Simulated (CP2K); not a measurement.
# [SiNH2F2]− (SMILES N[Si-](F)F): MNDO

What is the energy change on altering one bond length of [SiNH2F2]− at MNDO? 

The calculation is run with CP2K 2026.2.

1 further run of the same task is left out (set aside as unsound or not needed).

## 1. The system as given

[SiNH2F2]−: 6 atoms, total charge -1, spin state singlet. As SMILES, `N[Si-](F)F`. Geometry: relaxed at GFN2-xTB. This is one conformer, not always the lowest.

Bond lengths: N1–Si2 1.809 Å, Si2–F3 1.704 Å, Si2–F4 1.706 Å, N1–H5 1.014 Å, N1–H6 1.013 Å. Angles: N1–Si2–F3 95.8°, N1–Si2–F4 96.0°, F3–Si2–F4 94.3°, Si2–N1–H5 112.3°, Si2–N1–H6 112.4°, H5–N1–H6 107.4°.

## 2. Energy and gradient at MNDO

Contents of molecule.pdb:

```
HETATM    1 N    MOL A   1      -0.267   0.819   0.078  1.00  0.00           N
HETATM    2 Si   MOL A   1       0.645  -0.686  -0.341  1.00  0.00          SI
HETATM    3 F    MOL A   1       0.596  -1.357   1.225  1.00  0.00           F
HETATM    4 F    MOL A   1      -0.707  -1.564  -0.898  1.00  0.00           F
HETATM    5 H    MOL A   1       0.267   1.438   0.678  1.00  0.00           H
HETATM    6 H    MOL A   1      -0.535   1.349  -0.743  1.00  0.00           H
END
```

Contents of qs.inp:

```
&GLOBAL
    PROJECT_NAME qs
    RUN_TYPE ENERGY_FORCE
    PRINT_LEVEL MEDIUM
&END GLOBAL

&FORCE_EVAL
    METHOD QUICKSTEP
    &DFT
        CHARGE -1
        &QS
            METHOD MNDO
            EPS_DEFAULT 1.0E-10
            &SE
                &COULOMB
                    CUTOFF [angstrom] 50
                    RC_RANGE [angstrom] 0
                &END COULOMB
                &EXCHANGE
                    CUTOFF [angstrom] 50
                    RC_RANGE [angstrom] 0
                &END EXCHANGE
            &END SE
        &END QS
        &POISSON
            PERIODIC NONE
            POISSON_SOLVER ANALYTIC
        &END POISSON
        &SCF
            SCF_GUESS ATOMIC
            EPS_SCF 1.0E-06
            MAX_SCF 50
            &OT
                MINIMIZER DIIS
                PRECONDITIONER FULL_ALL
            &END OT
            &OUTER_SCF
                EPS_SCF 1.0E-06
                MAX_SCF 5
            &END OUTER_SCF
        &END SCF
        &PRINT
            &MOMENTS
                PERIODIC F
                REFERENCE COM
                MAX_MOMENT 1
            &END MOMENTS
            &MO_CUBES
                NLUMO 3
                NHOMO -1
                WRITE_CUBE F
            &END MO_CUBES
            &HIRSHFELD OFF
            &END HIRSHFELD
        &END PRINT
    &END DFT
    &SUBSYS
        &CELL
            ABC 11.4 13 12.1
            PERIODIC NONE
        &END CELL
        &TOPOLOGY
            COORD_FILE_NAME molecule.pdb
            COORD_FILE_FORMAT PDB
            CONN_FILE_FORMAT OFF
            &CENTER_COORDINATES
            &END CENTER_COORDINATES
        &END TOPOLOGY
    &END SUBSYS
    &PRINT
        &FORCES ON
        &END FORCES
    &END PRINT
&END FORCE_EVAL
```

Command:

```
$ OMP_NUM_THREADS=1 cp2k.psmp -i qs.inp > qs.out 2>&1
```

Output:

```text
CP2K| version string:                                       CP2K version 2026.2
[...]
 GLOBAL| Method name                                                        CP2K
[...]
 GLOBAL| Run type                                                   ENERGY_FORCE
[...]
                             - Atoms:                                          6
[...]
                             - Spherical basis functions:                     18
[...]
 Number of electrons:                                                         26
[...]
     1 OT DIIS     0.15E+00    0.0     0.37097784       -43.8634056232 -4.39E+01
[...]
    49 OT DIIS     0.15E+00    0.0     0.00000095       -47.2963268759 -3.79E-11
  *** SCF run converged in    49 steps ***
  Core-core repulsion energy [eV]:                           1446.11500476499577
  Core Hamiltonian energy [eV]:                             -2233.89048768416296
  Two-electron integral energy [eV]:                         -998.44604541375691
  Electronic energy [eV]:                                   -2733.11351039104147
  Total energy [eV]:                                        -1286.99850562604570
  Atomic reference energy [eV]:                              1278.34312376543085
  Heat of formation [kcal/mol]:                              -199.59786321415993
[...]
 SE_DIPOLE| Moment [Debye]         -1.01867805      -1.20182809       0.67095245
 SE_DIPOLE| Derivative [a.u.]       0.00000000       0.00000000       0.00000000
 *** WARNING in qs_scf_post_se.F:140 :: Printing of MO cube files not ***
 *** implemented for Semi-Empirical method.                           ***
 ENERGY| Total FORCE_EVAL ( QS ) energy [hartree]            -47.296326875968141
 FORCES| Atomic forces [hartree/bohr]
 FORCES|   Atom     x               y               z               |f|
 FORCES|      1  7.26664251E-03  9.37647957E-03 -4.65916142E-03   1.27448126E-02
 FORCES|      2 -5.46103658E-02 -4.24083206E-02  3.71656434E-02   7.84986800E-02
 FORCES|      3  6.70638850E-03  1.72815564E-02 -4.59858316E-02   4.95814939E-02
 FORCES|      4  4.26656736E-02  2.35756064E-02  1.23647091E-02   5.02897102E-02
 FORCES|      5 -8.36536161E-03 -4.80784635E-03 -1.21667708E-02   1.55281993E-02
 FORCES|      6  6.33702276E-03 -3.01747535E-03  1.32814113E-02   1.50219473E-02
 FORCES| Sum     5.82867088E-16 -1.66533454E-16  2.49800181E-16
 FORCES| Total atomic force                                       6.55642863E-16
[...]
```

Run time: 0.5 s. Hardware: 1 thread of Arm Neoverse V2, shared host.

## 3. The distorted shape, same level

Contents of molecule.pdb:

```
HETATM    1 N    MOL A   1      -0.131   0.907   0.134  1.00  0.00           N
HETATM    2 Si   MOL A   1       0.780  -0.598  -0.285  1.00  0.00          SI
HETATM    3 F    MOL A   1       0.731  -1.269   1.281  1.00  0.00           F
HETATM    4 F    MOL A   1      -0.707  -1.564  -0.898  1.00  0.00           F
HETATM    5 H    MOL A   1       0.402   1.525   0.734  1.00  0.00           H
HETATM    6 H    MOL A   1      -0.400   1.437  -0.687  1.00  0.00           H
END
```

Contents of job.inp:

```
&GLOBAL
    PROJECT_NAME job
    RUN_TYPE ENERGY_FORCE
    PRINT_LEVEL MEDIUM
&END GLOBAL
&FORCE_EVAL
    METHOD QUICKSTEP
    &DFT
        CHARGE -1
        &QS
            METHOD MNDO
            EPS_DEFAULT 1.0E-10
            &SE
                &COULOMB
                    CUTOFF [angstrom] 50
                    RC_RANGE [angstrom] 0
                &END COULOMB
                &EXCHANGE
                    CUTOFF [angstrom] 50
                    RC_RANGE [angstrom] 0
                &END EXCHANGE
            &END SE
        &END QS
        &POISSON
            PERIODIC NONE
            POISSON_SOLVER ANALYTIC
        &END POISSON
        &SCF
            SCF_GUESS ATOMIC
            EPS_SCF 1.0E-06
            MAX_SCF 50
            &OT
                MINIMIZER DIIS
                PRECONDITIONER FULL_ALL
            &END OT
            &OUTER_SCF
                EPS_SCF 1.0E-06
                MAX_SCF 5
            &END OUTER_SCF
        &END SCF
        &PRINT
            &MOMENTS
                PERIODIC F
                REFERENCE COM
                MAX_MOMENT 1
            &END MOMENTS
            &MO_CUBES
                NLUMO 3
                NHOMO -1
                WRITE_CUBE F
            &END MO_CUBES
            &HIRSHFELD OFF
            &END HIRSHFELD
        &END PRINT
    &END DFT
    &SUBSYS
        &CELL
            ABC 11.5 13.1 12.2
            PERIODIC NONE
        &END CELL
        &TOPOLOGY
            COORD_FILE_NAME molecule.pdb
            COORD_FILE_FORMAT PDB
            CONN_FILE_FORMAT OFF
            &CENTER_COORDINATES
            &END CENTER_COORDINATES
        &END TOPOLOGY
    &END SUBSYS
    &PRINT
        &FORCES ON
        &END FORCES
    &END PRINT
&END FORCE_EVAL
```

Command:

```
$ OMP_NUM_THREADS=1 cp2k.psmp job.inp > job.out
```

Output:

```text
CP2K| version string:                                       CP2K version 2026.2
[...]
 GLOBAL| Method name                                                        CP2K
[...]
 GLOBAL| Run type                                                   ENERGY_FORCE
[...]
                             - Atoms:                                          6
[...]
                             - Spherical basis functions:                     18
[...]
 Number of electrons:                                                         26
[...]
     1 OT DIIS     0.15E+00    0.0     0.37723498       -43.8916495831 -4.39E+01
[...]
    47 OT DIIS     0.15E+00    0.0     0.00000095       -47.2708253543 -6.09E-11
  *** SCF run converged in    47 steps ***
  Core-core repulsion energy [eV]:                           1410.38582946262659
  Core Hamiltonian energy [eV]:                             -2235.51980847364757
  Two-electron integral energy [eV]:                         -922.34118984354484
  Electronic energy [eV]:                                   -2696.69040339541971
  Total energy [eV]:                                        -1286.30457393279312
  Atomic reference energy [eV]:                              1278.34312376543085
  Heat of formation [kcal/mol]:                              -183.59541694196980
[...]
 SE_DIPOLE| Moment [Debye]         -1.63454185      -1.67434499       0.32879877
 SE_DIPOLE| Derivative [a.u.]       0.00000000       0.00000000       0.00000000
 *** WARNING in qs_scf_post_se.F:140 :: Printing of MO cube files not ***
 *** implemented for Semi-Empirical method.                           ***
 ENERGY| Total FORCE_EVAL ( QS ) energy [hartree]            -47.270825354356958
 FORCES| Atomic forces [hartree/bohr]
 FORCES|   Atom     x               y               z               |f|
 FORCES|      1  8.50478157E-03  4.16195579E-03 -7.84375167E-03   1.22954311E-02
 FORCES|      2 -9.03612565E-02 -6.42898206E-02  2.71691237E-02   1.14177489E-01
 FORCES|      3  4.97731626E-03  1.88099571E-02 -5.25029889E-02   5.59924282E-02
 FORCES|      4  7.90912555E-02  4.94114522E-02  3.06688093E-02   9.81707399E-02
 FORCES|      5 -8.23776700E-03 -4.40411510E-03 -1.13401592E-02   1.46920470E-02
 FORCES|      6  6.02567009E-03 -3.68942942E-03  1.38489668E-02   1.55471692E-02
 FORCES| Sum    -1.94289029E-16  4.16333634E-16 -2.49800181E-16
 FORCES| Total atomic force                                       5.22955115E-16
[...]
```

Run time: 0.48 s. Hardware: 1 thread of Arm Neoverse V2, shared host.

## 4. Outcome

At MNDO:

| quantity | value |
| --- | --- |
| first shape: total energy | -47.29633 Eh |
| first shape: heat of formation at this unrelaxed shape | -199.6 kcal/mol |
| first shape: largest force on an atom | 4.037 eV/Å |
| distorted shape: total energy | -47.27083 Eh |
| distorted shape: heat of formation at this unrelaxed shape | -183.6 kcal/mol |
| distorted shape: largest force on an atom | 5.871 eV/Å |
| energy change with the Si2–F4 bond stretched from 1.706 to 1.876 Å | 0.694 eV |

With the Si2–F4 bond stretched from 1.706 to 1.876 Å the energy rises by 0.69 eV (16.0 kcal/mol). The first shape isn't relaxed at this level, so the change isn't measured from a minimum. The largest force (first shape) is 4.04 eV/Å: the shape isn't a stationary point for this species at this level.
